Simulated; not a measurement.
# ZnSnO2: what a guessed cell relaxes into

Where does this trial cell of ZnSnO2 go when cell and atoms are let free?

Computed with an electronic-structure code (DFT PBE, scalar-relativistic, plane waves, PAW, unless a step's input says otherwise).

## Step 1: Starting point

Symmetry: P-6m2, No. 187, hexagonal system. Conventional cell: a = 3.873 Å, b = 3.873 Å, c = 4.802 Å, α = 90.00°, β = 90.00°, γ = 120.00°. Zn (site symmetry -6m2) has 3 Sn at 2.24 Å as nearest neighbours. Sn (site symmetry -6m2) has 2 O at 1.85 Å as nearest neighbours. O (site symmetry 3m) is surrounded by 1 O at 1.10 Å.

Coordinates:

```
CELL_PARAMETERS angstrom
3.87338 0.00000 0.00000
-1.93669 3.35445 0.00000
0.00000 0.00000 4.80229
ATOMIC_POSITIONS crystal
Zn 0.33333 0.66667 0.00000
Sn 0.00000 0.00000 0.00000
O 0.00000 0.00000 0.61457
O 0.00000 0.00000 0.38543
```

The cell is invented: random cell by space group and Wyckoff sites (P-6m2, No. 187). Its size is a rough estimate.

## Step 2: The guess as it stands, on a coarse mesh

The input, input.yaml:

```yaml
crystal:
  lattice:
    - [3.87338042, 0.0, 0.0]
    - [-1.93669021, 3.35444584, 0.0]
    - [0.0, 0.0, 4.80229236]
  atoms:
    - { symbol: Zn, position: [0.33333333, 0.66666667, 0.0] }
    - { symbol: Sn, position: [0.0, 0.0, 0.0] }
    - { symbol: O, position: [0.0, 0.0, 0.61456581] }
    - { symbol: O, position: [0.0, 0.0, 0.38543419] }
basis:
  ecutwfc: 420
kpoints:
  mp_grid: { grid: [6, 6, 4] }
hamiltonian:
  xc: pbe
scf:
  occupations: { method: gaussian, width: 0.1 }
  lower_state_search: "off"
output:
  forces: true
  stress: true
  eigenvalues: true
```

Started as:

```console
dft run input.yaml --threads 1 --pin off --max-ram 2560MiB --backend cpu --events-out ev --progress --plain --runs-dir out
```

The program printed, cut to the lines that bear on the results:

```text
Warning: RAYON_NUM_THREADS=1 ignored (pool sized by the plan → 1); use --threads N
[...]
Pseudopotentials: kind: paw
Pseudopotential: Zn, paw, valence charge 12, recommended cutoff 420 eV (normal), Zn.paw
Pseudopotential: Sn, paw, valence charge 14, recommended cutoff 420 eV (normal), Sn.paw
Pseudopotential: O, paw, valence charge 6, recommended cutoff 420 eV (normal), O.paw
Functional definition: PBE
[...]
Crystal: 4 atoms, lattice volume = 62.396 Å³
Basis set: ecut = 420 eV, 1241 PW (Γ), exchange–correlation on 54×54×72 points (8 copies of the dense FFT grid, shifted against one another)
Bands: 23, of which v1, the nominal top of the filled ones, is band 19 counted from 1 (18 counted from 0)
Symmetry: 12 space group operations
[...]
SCF converged after 9 iterations
Free energy (F): -10465.955118 eV
[...]
E sigma→0 (E₀):  -10465.948632 eV
Entropy (-TS):   -0.012973 eV (-3.243 meV/atom)
Fermi energy:    9.325261 eV
[...]
--- Forces (eV/Å), atoms counted from 1 ---
  atom   1  Zn     0.00000000     0.00000000     0.00000000
  atom   2  Sn     0.00000000    -0.00000000     0.00000000
  atom   3  O      0.00000000    -0.00000000    13.59920686
  atom   4  O     -0.00000000    -0.00000000   -13.59920686
[...]
--- Stress (GPa, compression-positive) ---
       43.007320       0.000000       0.000000
        0.000000      43.007320       0.000000
        0.000000       0.000000     137.630414
  P = ⅓ Tr σ = 74.5484 GPa (745.484 kbar)
--- Band table (eV; the first three rows and the last of 21) ---
[... band rows left out ...]
[...]
```

Run time: 3.1 s. Hardware: 1 thread of Intel Xeon at 2.70GHz, shared host; peak memory 0.38 GiB.

The probe gives pressure 74.5 GPa, largest force 13.60 eV/Å, gap on this mesh none (metal). A guess like this is first relaxed loosely on the coarse mesh.

## Step 3: Coarse relaxation

Edit input.yaml of step 2 so:

```diff
@@ -23 +23,6 @@
   eigenvalues: true
+relax:
+  adjacent_minimum: "off"
+  f_tol: 0.04
+  max_steps: 70
+  cell: { stress_tol: 0.4 }
```

Started as:

```console
dft run input.yaml --threads 1 --pin off --max-ram 2560MiB --backend cpu --events-out ev --progress --plain --runs-dir out
```

The program printed:

```text
Warning: RAYON_NUM_THREADS=1 ignored (pool sized by the plan → 1); use --threads N
Engine: dft, x86_64-unknown-linux-gnu
Pseudopotentials: kind: paw
Pseudopotential: Zn, paw, valence charge 12, recommended cutoff 420 eV (normal), Zn.paw
Pseudopotential: Sn, paw, valence charge 14, recommended cutoff 420 eV (normal), Sn.paw
Pseudopotential: O, paw, valence charge 6, recommended cutoff 420 eV (normal), O.paw
Functional definition: PBE
  parameter kappa = 0.804
  parameter beta = 0.06672455060314922
  exchange = pbe_x(kappa = kappa, mu = beta*pi^2/3)
  correlation = pbe_c(beta = beta)
Crystal: 4 atoms, lattice volume = 62.396 Å³
Basis set: ecut = 420 eV, 1241 PW (Γ), exchange–correlation on 54×54×72 points (8 copies of the dense FFT grid, shifted against one another)
Bands: 23, of which v1, the nominal top of the filled ones, is band 19 counted from 1 (18 counted from 0)
Symmetry: 12 space group operations
Space group: P-6m2 (ITA 187), of the structure as read, at distance tolerance 4.0e-5 Å
k-points: 21 of 144 (time reversal used)
Non-local potential: Zn, projectors of the file, l = 0: 2, l = 1: 2, l = 2: 3, l = 3: 1
Non-local potential: Sn, projectors of the file, l = 0: 2, l = 1: 2, l = 2: 2, l = 3: 2
Non-local potential: O, projectors of the file, l = 0: 2, l = 1: 2, l = 2: 1
PAW form: soft (Blöchl's): semilocal exchange-correlation on the pseudo side does not see the compensation charge
PAW one-centre angular grid: Zn, 590 points (default); XC on 64 Gauss nodes
PAW one-centre angular grid: Sn, 590 points (default); XC on 64 Gauss nodes
PAW one-centre angular grid: O, 110 points (default); XC on 64 Gauss nodes
Initial density: superposition of atomic densities (neutral atoms: chi_scale 0, normalization atom), corrected by the library's trained network
Initial wavefunctions: pseudopotential atomic-orbital guess
Functional: x = pbe(κ = 0.804, μ = 0.2195149727645171), c = pbe(β = 0.06672455060314922)
SCF iter   1: F=—  HF=-10466.024504 eV  |F-HF|=—  |Δ(HF+E_count)|=         —  Δρ=2.22e-2  dr2=3.41e-1  ethr=1.77e-3  ⟨swp⟩=5.9  Hψ=2526  notcnv=0
preconditioner: auto → LDOS  [metal: Δε(μ)=0.033 eV  Ē_g=16.670 eV  σ=0.100 eV  W_gap=0.18  n_scr=20 (ndim 8)  ℏωp=29.0 eV  f_vac=0.182  D(μ)=2.30/eV (n_scr^D=20)  β→1.0]
SCF iter   2: F=—  HF=-10465.992493 eV  |F-HF|=—  |Δ(HF+E_count)|=   3.20e-2  Δρ=1.45e-2  dr2=1.14e-1  ethr=8.98e-4  ⟨swp⟩=2.1  Hψ=931  notcnv=0  defer=5
SCF iter   3: F=—  HF=-10465.987622 eV  |F-HF|=—  |Δ(HF+E_count)|=   4.87e-3  Δρ=1.32e-2  dr2=1.00e-1  ethr=3.01e-4  ⟨swp⟩=2.1  Hψ=841  notcnv=0  defer=2
SCF iter   4: F=—  HF=-10465.956062 eV  |F-HF|=—  |Δ(HF+E_count)|=   3.16e-2  Δρ=3.26e-3  dr2=8.57e-3  ethr=2.63e-4  ⟨swp⟩=2.0  Hψ=825  notcnv=0  defer=2
SCF iter   5: F=—  HF=-10465.955176 eV  |F-HF|=—  |Δ(HF+E_count)|=   8.86e-4  Δρ=6.39e-4  dr2=2.18e-4  ethr=2.25e-5  ⟨swp⟩=2.0  Hψ=766  notcnv=0  defer=2
SCF iter   6: F=—  HF=-10465.955361 eV  |F-HF|=—  |Δ(HF+E_count)|=   1.85e-4  Δρ=1.65e-4  dr2=1.69e-5  ethr=5.74e-7  ⟨swp⟩=2.1  Hψ=726  notcnv=0  defer=2
SCF iter   7: F=—  HF=-10465.955117 eV  |F-HF|=—  |Δ(HF+E_count)|=   2.44e-4  Δρ=6.47e-5  dr2=2.23e-6  ethr=4.44e-8  ⟨swp⟩=2.0  Hψ=850  notcnv=0  defer=2
SCF iter   8: F=—  HF=-10465.955118 eV  |F-HF|=—  |Δ(HF+E_count)|=   1.44e-6  Δρ=1.43e-5  dr2=1.37e-7  ethr=5.88e-9  ⟨swp⟩=2.6  Hψ=790  notcnv=0  defer=2
SCF iter   9: F=-10465.955118 eV  HF=-10465.955118 eV  |F-HF|=1.27e-9  |Δ(HF+E_count)|=   1.06e-8  Δρ=1.78e-6  dr2=1.40e-9  ethr=2.63e-10  ⟨swp⟩=7.2  Hψ=2377  notcnv=0
SCF 1 converged in 9 iterations: F = -10465.955118 eV  dr2 = 1.40e-9
relax step   1: F+E_penalty+E_count = -10465.95511831 eV  Δ(F+E_penalty+E_count) = +0.000e0 eV  max|allowed force component| = 1.360e1 eV/Å  Δτ_max = 0.0000 Å  P = +74.548 GPa  Ω = 62.396 Å³  (9 SCF iters, dr2 threshold 1.00e-7 eV, accepted)
Crystal: 4 atoms, lattice volume = 68.514 Å³
Basis set: ecut = 420 eV, 1397 PW (Γ), exchange–correlation on 54×54×72 points (8 copies of the dense FFT grid, shifted against one another)
Initial density: handed on by an earlier stage of this run
Initial wavefunctions: those handed on with the density
iter 1 solved again at ethr=1.88e-3 eV; its pass at ethr=3.10e-3 eV (dr2=7.15e-1 eV) is discarded
SCF iter   1: F=—  HF=-10469.241079 eV  |F-HF|=—  |Δ(HF+E_count)|=         —  Δρ=2.16e-2  dr2=7.13e-1  ethr=1.88e-3  ⟨swp⟩=1.0  Hψ=3480  notcnv=0
preconditioner: auto → LDOS  [metal: Δε(μ)=0.019 eV  Ē_g=15.849 eV  σ=0.100 eV  W_gap=0.11  n_scr=20 (ndim 8)  ℏωp=27.7 eV  f_vac=0.219  D(μ)=2.62/eV (n_scr^D=22)  β→1.0]
SCF iter   2: F=—  HF=-10469.066781 eV  |F-HF|=—  |Δ(HF+E_count)|=   1.74e-1  Δρ=1.63e-2  dr2=2.09e-1  ethr=1.88e-3  ⟨swp⟩=2.5  Hψ=850  notcnv=0
SCF iter   3: F=—  HF=-10469.044102 eV  |F-HF|=—  |Δ(HF+E_count)|=   2.27e-2  Δρ=6.47e-3  dr2=4.58e-2  ethr=5.50e-4  ⟨swp⟩=2.9  Hψ=1043  notcnv=0  defer=6
SCF iter   4: F=—  HF=-10469.047109 eV  |F-HF|=—  |Δ(HF+E_count)|=   3.01e-3  Δρ=8.05e-3  dr2=2.39e-2  ethr=1.20e-4  ⟨swp⟩=2.5  Hψ=915  notcnv=0  defer=6
SCF iter   5: F=—  HF=-10469.034624 eV  |F-HF|=—  |Δ(HF+E_count)|=   1.25e-2  Δρ=1.44e-3  dr2=1.15e-3  ethr=6.30e-5  ⟨swp⟩=2.0  Hψ=960  notcnv=0  defer=5
SCF iter   6: F=—  HF=-10469.034744 eV  |F-HF|=—  |Δ(HF+E_count)|=   1.19e-4  Δρ=2.84e-4  dr2=4.67e-5  ethr=3.02e-6  ⟨swp⟩=2.3  Hψ=728  notcnv=0  defer=5
SCF iter   7: F=—  HF=-10469.034332 eV  |F-HF|=—  |Δ(HF+E_count)|=   4.11e-4  Δρ=6.65e-5  dr2=2.71e-6  ethr=1.23e-7  ⟨swp⟩=2.2  Hψ=783  notcnv=0  defer=5
SCF iter   8: F=-10469.034335 eV  HF=-10469.034335 eV  |F-HF|=9.97e-8  |Δ(HF+E_count)|=   2.89e-6  Δρ=1.84e-5  dr2=1.98e-7  ethr=1.05e-9  ⟨swp⟩=8.4  Hψ=2632  notcnv=0
SCF 2 converged in 8 iterations: F = -10469.034335 eV  dr2 = 1.98e-7
relax step   2: F+E_penalty+E_count = -10469.03433520 eV  Δ(F+E_penalty+E_count) = -3.079e0 eV  max|allowed force component| = 3.091e0 eV/Å  Δτ_max = 0.0294 Å  P = +43.538 GPa  Ω = 68.514 Å³  energy of the carried Pulay correction = -1.937e-2 eV  (8 SCF iters, dr2 threshold 4.00e-7 eV, accepted)
Crystal: 4 atoms, lattice volume = 78.158 Å³
Basis set: ecut = 420 eV, 1529 PW (Γ), exchange–correlation on 54×54×72 points (8 copies of the dense FFT grid, shifted against one another)
iter 1 solved again at ethr=2.25e-3 eV; its pass at ethr=3.10e-3 eV (dr2=8.55e-1 eV) is discarded
SCF iter   1: F=—  HF=-10471.075129 eV  |F-HF|=—  |Δ(HF+E_count)|=         —  Δρ=1.92e-2  dr2=8.53e-1  ethr=2.25e-3  ⟨swp⟩=1.0  Hψ=3361  notcnv=0
preconditioner: auto → LDOS  [metal: Δε(μ)=0.032 eV  Ē_g=15.110 eV  σ=0.100 eV  W_gap=0.18  n_scr=22 (ndim 8)  ℏωp=25.9 eV  f_vac=0.248  D(μ)=2.86/eV (n_scr^D=22)  β→1.0]
SCF iter   2: F=—  HF=-10470.907595 eV  |F-HF|=—  |Δ(HF+E_count)|=   1.68e-1  Δρ=1.41e-2  dr2=1.98e-1  ethr=2.25e-3  ⟨swp⟩=2.6  Hψ=915  notcnv=0  defer=1
SCF iter   3: F=—  HF=-10470.888222 eV  |F-HF|=—  |Δ(HF+E_count)|=   1.94e-2  Δρ=6.26e-3  dr2=4.41e-2  ethr=5.21e-4  ⟨swp⟩=2.0  Hψ=924  notcnv=0  defer=4
SCF iter   4: F=—  HF=-10470.880927 eV  |F-HF|=—  |Δ(HF+E_count)|=   7.29e-3  Δρ=2.40e-3  dr2=2.49e-3  ethr=1.16e-4  ⟨swp⟩=2.1  Hψ=837  notcnv=0  defer=4
SCF iter   5: F=—  HF=-10470.880407 eV  |F-HF|=—  |Δ(HF+E_count)|=   5.20e-4  Δρ=1.69e-3  dr2=1.49e-3  ethr=6.55e-6  ⟨swp⟩=3.3  Hψ=1093  notcnv=0  defer=4
SCF iter   6: F=—  HF=-10470.879971 eV  |F-HF|=—  |Δ(HF+E_count)|=   4.36e-4  Δρ=6.60e-4  dr2=2.60e-4  ethr=3.92e-6  ⟨swp⟩=2.0  Hψ=592  notcnv=0  defer=4
SCF iter   7: F=—  HF=-10470.879562 eV  |F-HF|=—  |Δ(HF+E_count)|=   4.09e-4  Δρ=1.52e-4  dr2=1.29e-5  ethr=6.85e-7  ⟨swp⟩=2.0  Hψ=652  notcnv=0  defer=4
SCF iter   8: F=-10470.879561 eV  HF=-10470.879561 eV  |F-HF|=1.23e-7  |Δ(HF+E_count)|=   9.35e-7  Δρ=1.90e-5  dr2=2.64e-7  ethr=1.05e-9  ⟨swp⟩=6.9  Hψ=3030  notcnv=0
SCF 3 converged in 8 iterations: F = -10470.879561 eV  dr2 = 2.64e-7
relax step   3: F+E_penalty+E_count = -10470.87956122 eV  Δ(F+E_penalty+E_count) = -1.845e0 eV  max|allowed force component| = 9.546e-1 eV/Å  Δτ_max = 0.0035 Å  P = +19.707 GPa  Ω = 78.158 Å³  energy of the carried Pulay correction = -4.651e-2 eV  (8 SCF iters, dr2 threshold 4.00e-7 eV, accepted)
[... from here on, the SCF cycles and remarks between the steps are left out ...]
relax step   4: F+E_penalty+E_count = -10471.60652564 eV  Δ(F+E_penalty+E_count) = -7.270e-1 eV  max|allowed force component| = 1.924e-1 eV/Å  Δτ_max = 0.0003 Å  P = +4.292 GPa  Ω = 88.990 Å³  energy of the carried Pulay correction = -7.294e-2 eV  (7 SCF iters, dr2 threshold 4.00e-7 eV, accepted)
relax step   5: F+E_penalty+E_count = -10471.65098715 eV  Δ(F+E_penalty+E_count) = -4.446e-2 eV  max|allowed force component| = 2.815e-1 eV/Å  Δτ_max = 0.0030 Å  P = +0.341 GPa  Ω = 92.570 Å³  energy of the carried Pulay correction = -8.088e-2 eV  (6 SCF iters, dr2 threshold 4.00e-7 eV, accepted)
relax step   6: F+E_penalty+E_count = -10471.65241416 eV  Δ(F+E_penalty+E_count) = -1.427e-3 eV  max|allowed force component| = 1.844e-1 eV/Å  Δτ_max = 0.0023 Å  P = -0.046 GPa  Ω = 92.894 Å³  energy of the carried Pulay correction = -8.159e-2 eV  (4 SCF iters, dr2 threshold 4.00e-7 eV, accepted)
relax step   7: F+E_penalty+E_count = -10471.65320232 eV  Δ(F+E_penalty+E_count) = -7.882e-4 eV  max|allowed force component| = 1.004e-2 eV/Å  Δτ_max = 0.0031 Å  P = -0.046 GPa  Ω = 92.903 Å³  energy of the carried Pulay correction = -8.161e-2 eV  (5 SCF iters, dr2 threshold 4.00e-7 eV, accepted)
relax step   8: F+E_penalty+E_count = -10472.15279888 eV  Δ(F+E_penalty+E_count) = -4.996e-1 eV  max|allowed force component| = 2.591e-1 eV/Å  Δτ_max = 0.0000 Å  P = +5.826 GPa  Ω = 92.903 Å³  stress off target by 6.14e0 GPa  SCF on the basis re-selected at this cell (its energy is not comparable with the rows above)  (8 SCF iters)
relax step   9: F+E_penalty+E_count = -10472.32172478 eV  Δ(F+E_penalty+E_count) = -1.689e-1 eV  max|allowed force component| = 8.320e-2 eV/Å  Δτ_max = 0.0070 Å  P = +2.629 GPa  Ω = 99.899 Å³  energy of the carried Pulay correction = -1.935e-2 eV  (7 SCF iters, dr2 threshold 4.00e-7 eV, accepted)
relax step  10: F+E_penalty+E_count = -10472.36107048 eV  Δ(F+E_penalty+E_count) = -3.935e-2 eV  max|allowed force component| = 3.073e-4 eV/Å  Δτ_max = 0.0048 Å  P = +0.420 GPa  Ω = 106.577 Å³  energy of the carried Pulay correction = -4.760e-2 eV  (7 SCF iters, dr2 threshold 4.00e-7 eV, accepted)
relax step  11: F+E_penalty+E_count = -10472.35677706 eV  Δ(F+E_penalty+E_count) = +4.293e-3 eV  max|allowed force component| = 2.452e-2 eV/Å  Δτ_max = 0.0005 Å  P = -0.019 GPa  Ω = 108.131 Å³  energy of the carried Pulay correction = -5.451e-2 eV  (6 SCF iters, dr2 threshold 4.00e-7 eV, accepted)
relax step  12: F+E_penalty+E_count = -10472.42493371 eV  Δ(F+E_penalty+E_count) = -6.816e-2 eV  max|allowed force component| = 2.003e-2 eV/Å  Δτ_max = 0.0000 Å  P = +0.389 GPa  Ω = 108.131 Å³  stress off target by 6.38e-1 GPa  SCF on the basis re-selected at this cell (its energy is not comparable with the rows above)  (7 SCF iters)
relax step  13: F+E_penalty+E_count = -10472.42545742 eV  Δ(F+E_penalty+E_count) = -5.237e-4 eV  max|allowed force component| = 8.209e-2 eV/Å  Δτ_max = 0.0029 Å  P = +0.374 GPa  Ω = 109.770 Å³  energy of the carried Pulay correction = -3.772e-3 eV  (7 SCF iters, dr2 threshold 4.00e-7 eV, accepted)
relax step  14: F+E_penalty+E_count = -10472.42499392 eV  Δ(F+E_penalty+E_count) = +4.635e-4 eV  max|allowed force component| = 1.192e-3 eV/Å  Δτ_max = 0.0003 Å  P = +0.058 GPa  Ω = 110.669 Å³  energy of the carried Pulay correction = -5.499e-3 eV  (7 SCF iters, dr2 threshold 4.00e-7 eV, accepted)
iter 1 solved again at ethr=8.26e-7 eV; its pass at ethr=3.10e-3 eV (dr2=3.14e-4 eV) is discarded
SCF iter   1: F=—  HF=-10472.428756 eV  |F-HF|=—  |Δ(HF+E_count)|=         —  Δρ=2.67e-4  dr2=1.00e-5  ethr=8.26e-7  ⟨swp⟩=3.0  Hψ=3572  notcnv=0
preconditioner: auto → LDOS  [metal: Δε(μ)=0.019 eV  Ē_g=13.872 eV  σ=0.100 eV  W_gap=0.11  n_scr=22 (ndim 8)  ℏωp=21.8 eV  f_vac=0.308  D(μ)=2.57/eV (n_scr^D=20)  β→1.0]
SCF iter   2: F=—  HF=-10472.431100 eV  |F-HF|=—  |Δ(HF+E_count)|=   2.34e-3  Δρ=9.09e-5  dr2=9.01e-6  ethr=2.63e-8  ⟨swp⟩=2.9  Hψ=982  notcnv=0
SCF iter   3: F=—  HF=-10472.431089 eV  |F-HF|=—  |Δ(HF+E_count)|=   1.06e-5  Δρ=4.54e-5  dr2=1.46e-6  ethr=2.37e-8  ⟨swp⟩=2.0  Hψ=642  notcnv=0
SCF iter   4: F=—  HF=-10472.431089 eV  |F-HF|=—  |Δ(HF+E_count)|=   5.48e-7  Δρ=2.24e-5  dr2=4.43e-7  ethr=3.84e-9  ⟨swp⟩=2.0  Hψ=671  notcnv=0
SCF iter   5: F=—  HF=-10472.431097 eV  |F-HF|=—  |Δ(HF+E_count)|=   8.50e-6  Δρ=6.40e-6  dr2=3.79e-8  ethr=1.17e-9  ⟨swp⟩=2.0  Hψ=633  notcnv=0
SCF iter   6: F=-10472.431098 eV  HF=-10472.431098 eV  |F-HF|=1.57e-8  |Δ(HF+E_count)|=   6.24e-7  Δρ=1.15e-6  dr2=1.43e-9  ethr=6.74e-12  ⟨swp⟩=4.0  Hψ=2051  notcnv=0
SCF 15 converged in 6 iterations: F = -10472.431098 eV  dr2 = 1.43e-9
relax step  15: F+E_penalty+E_count = -10472.43109798 eV  Δ(F+E_penalty+E_count) = -6.104e-3 eV  max|allowed force component| = 5.337e-4 eV/Å  Δτ_max = 0.0000 Å  P = +0.079 GPa  Ω = 110.669 Å³  stress off target by 1.17e-1 GPa  SCF on the basis re-selected at this cell (its energy is not comparable with the rows above)  (6 SCF iters)
basis re-selected at this cell: Δ(F+E_penalty+E_count) = -6.104e-3 eV, ΔP = +0.021 GPa vs the last step (what re-selecting the basis moved, of the pressure what is left beyond the Pulay correction that the steps carried, after the strain that the cell walked since its last selection, with what the two solves' SCF thresholds leave and, on support functions, any second-order correction that the steps lacked; it is no measure of the basis error at this ecutwfc). This SCF's stress stands 1.17e-1 GPa from its target on what of the cell is left free (relax.cell.stress_tol is 4.00e-1 GPa) and its largest allowed force component is 5.34e-4 eV/Å (relax.f_tol is 4.00e-2 eV/Å): within both
SCF converged after 6 iterations
Free energy (F): -10472.431098 eV
Harris-Foulkes:  -10472.431098 eV  (|F-HF|=1.57e-8)
Internal energy: -10472.418274 eV  (E = F + TS)
E sigma→0 (E₀):  -10472.424686 eV
Entropy (-TS):   -0.012824 eV (-3.206 meV/atom)
Fermi energy:    2.629135 eV
--- Per-component energies (eV) ---
  E_band       = -317.768329
  E_kinetic    = 659.980951
  E_local      = -4887.040794  (includes V_loc(G=0)·N_el)
  E_nonlocal   = 676.731298
  E_hartree    = 2190.232192
  E_xc         = -662.627116
  E_vxc        = -329.575803  (∫ρ·V_xc dr)
  E_paw        = -6276.873429  (= ΣΔE_a)
  E_vpaw       = -818.332638  (= ΣTr[D̂ρ^β])
  E_aug_tail   = 0.004254  (compensation charges beyond the density's cutoff)
  E_ewald      = -2172.825629
  E_smearing   = -0.012824  (= −TS)
  E_closure    = 0.000000  (closes the sum)
  Σ components = -10472.431098   (vs F -10472.431098, Δ=0.00e0)
--- Forces (eV/Å), atoms counted from 1 ---
  atom   1  Zn    -0.00000000     0.00000000     0.00000000
  atom   2  Sn     0.00000000    -0.00000000     0.00000000
  atom   3  O     -0.00000000    -0.00000000     0.00053371
  atom   4  O      0.00000000    -0.00000000    -0.00053371
  max |Σ_I F_I| component: 4.16e-17 eV/Å
--- Stress (GPa, compression-positive) ---
        0.060803      -0.000000       0.000000
       -0.000000       0.060803       0.000000
        0.000000       0.000000       0.116883
  P = ⅓ Tr σ = 0.0795 GPa (0.795 kbar)
--- Band table (eV; the first three rows and the last of 21) ---
  k-point 0: bands = ["-20.7488", "-18.7362", "-18.7362", "-18.7358", "-18.6931", "-18.6931", "-12.4905", "-7.0286", "-4.4375", "-4.4375", "-4.3308", "-4.3070", "-4.3070", "-2.6479", "-2.6479", "-2.1112", "2.2283", "2.2283", "3.7970", "3.7970", "3.8990", "4.3123", "7.4369"]
  k-point 1: bands = ["-20.6865", "-18.8524", "-18.7365", "-18.7365", "-18.6931", "-18.6931", "-12.4420", "-6.5505", "-4.4338", "-4.4338", "-4.3914", "-4.3085", "-4.3085", "-2.9389", "-2.5997", "-2.5997", "1.8478", "1.8478", "3.5811", "4.1976", "4.1976", "4.7951", "7.5170"]
  k-point 2: bands = ["-20.6168", "-18.9748", "-18.7367", "-18.7367", "-18.6931", "-18.6931", "-12.3965", "-5.6335", "-4.8299", "-4.4302", "-4.4302", "-4.3099", "-4.3099", "-3.7685", "-2.5486", "-2.5486", "1.5581", "1.5581", "3.7789", "4.3769", "4.5056", "4.5056", "7.6041"]
  k-point 20: bands = ["-20.6137", "-18.9718", "-18.7378", "-18.7376", "-18.6927", "-18.6917", "-12.3649", "-5.6211", "-4.5865", "-4.3586", "-4.3483", "-4.3204", "-4.2852", "-2.6570", "-2.6495", "-2.6252", "-1.3540", "0.4057", "2.4828", "3.1599", "5.9142", "8.2772", "8.4897"]
--- Relaxed structure (12 steps of the walk, 12 accepted, 3 SCFs on fresh bases) ---
  F+E_penalty+E_count = -10472.43109798 eV   max|allowed force component| = 5.337e-4 eV/Å   (the final SCF, on the basis selected at the relaxed cell)
  cell:  # Å, volume = 110.6686 Å³
    - [4.739598172840349, -1.0030968237058971e-33, 0.0]
    - [-2.3697990864201746, 4.10461242141005, 0.0]
    - [0.0, 0.0, 5.688670942441963]
  atoms:
    - { symbol: Zn, position: [0.3333333333333333, 0.6666666666666666, -5.644190790611842e-21] }
    - { symbol: Sn, position: [2.775557571902648e-17, -6.476300983873252e-17, -5.644190790611842e-21] }
    - { symbol: O, position: [2.775557571902648e-17, -6.476300983873252e-17, 0.6175829418996776] }
    - { symbol: O, position: [2.775557571902648e-17, -6.476300983873252e-17, 0.3824170581003224] }
```

Wall time 64 s (1 thread of Intel Xeon at 2.70GHz, shared host); peak memory 0.41 GiB.

Relaxation path:

| step | energy from step 1 (eV/cell) | largest force component (eV/Å) | pressure (GPa) | volume (Å³) |
| --- | --- | --- | --- | --- |
| 1 | 0.0000 | 13.5992 | 74.55 | 62.40 |
| 2 | -3.0792 | 3.0906 | 43.54 | 68.51 |
| 3 | -4.9244 | 0.9546 | 19.71 | 78.16 |
| 4 | -5.6514 | 0.1924 | 4.29 | 88.99 |
| 5 | -5.6959 | 0.2815 | 0.34 | 92.57 |
| 6 | -5.6973 | 0.1844 | -0.05 | 92.89 |
| 7 | -5.6981 | 0.0100 | -0.05 | 92.90 |
| 8 | -6.1977 | 0.2591 | 5.83 | 92.90 |
| 9 | -6.3666 | 0.0832 | 2.63 | 99.90 |
| 10 | -6.4060 | 0.0003 | 0.42 | 106.58 |
| 11 | -6.4017 | 0.0245 | -0.02 | 108.13 |
| 12 | -6.4698 | 0.0200 | 0.39 | 108.13 |
| 13 | -6.4703 | 0.0821 | 0.37 | 109.77 |
| 14 | -6.4699 | 0.0012 | 0.06 | 110.67 |
| 15 | -6.4760 | 0.0005 | 0.08 | 110.67 |

Step 1 is the start. Steps 8, 12, 15 each repeat the geometry before them on a plane-wave basis chosen anew, so the energy can jump there without any move. The walk judges its steps with a correction for the finite basis (Pulay term) that this column leaves out, so accepted steps can climb here and lower ones be refused.

|  | before | after | change |
| --- | --- | --- | --- |
| a (Å) | 3.873 | 4.740 | +22.4 % |
| b (Å) | 3.873 | 4.740 | +22.4 % |
| c (Å) | 4.802 | 5.689 | +18.5 % |
| volume (Å³/atom) | 15.60 | 27.67 | +77.4 % |
| shortest distance (Å) | 1.100 | 1.338 | +21.6 % |
| space group (0.01 Å) | P-6m2 | P-6m2 | same |

The run keeps the 12 symmetry operations of the start, so it could not have lowered the symmetry.

(Continued in part 2 of 2.)
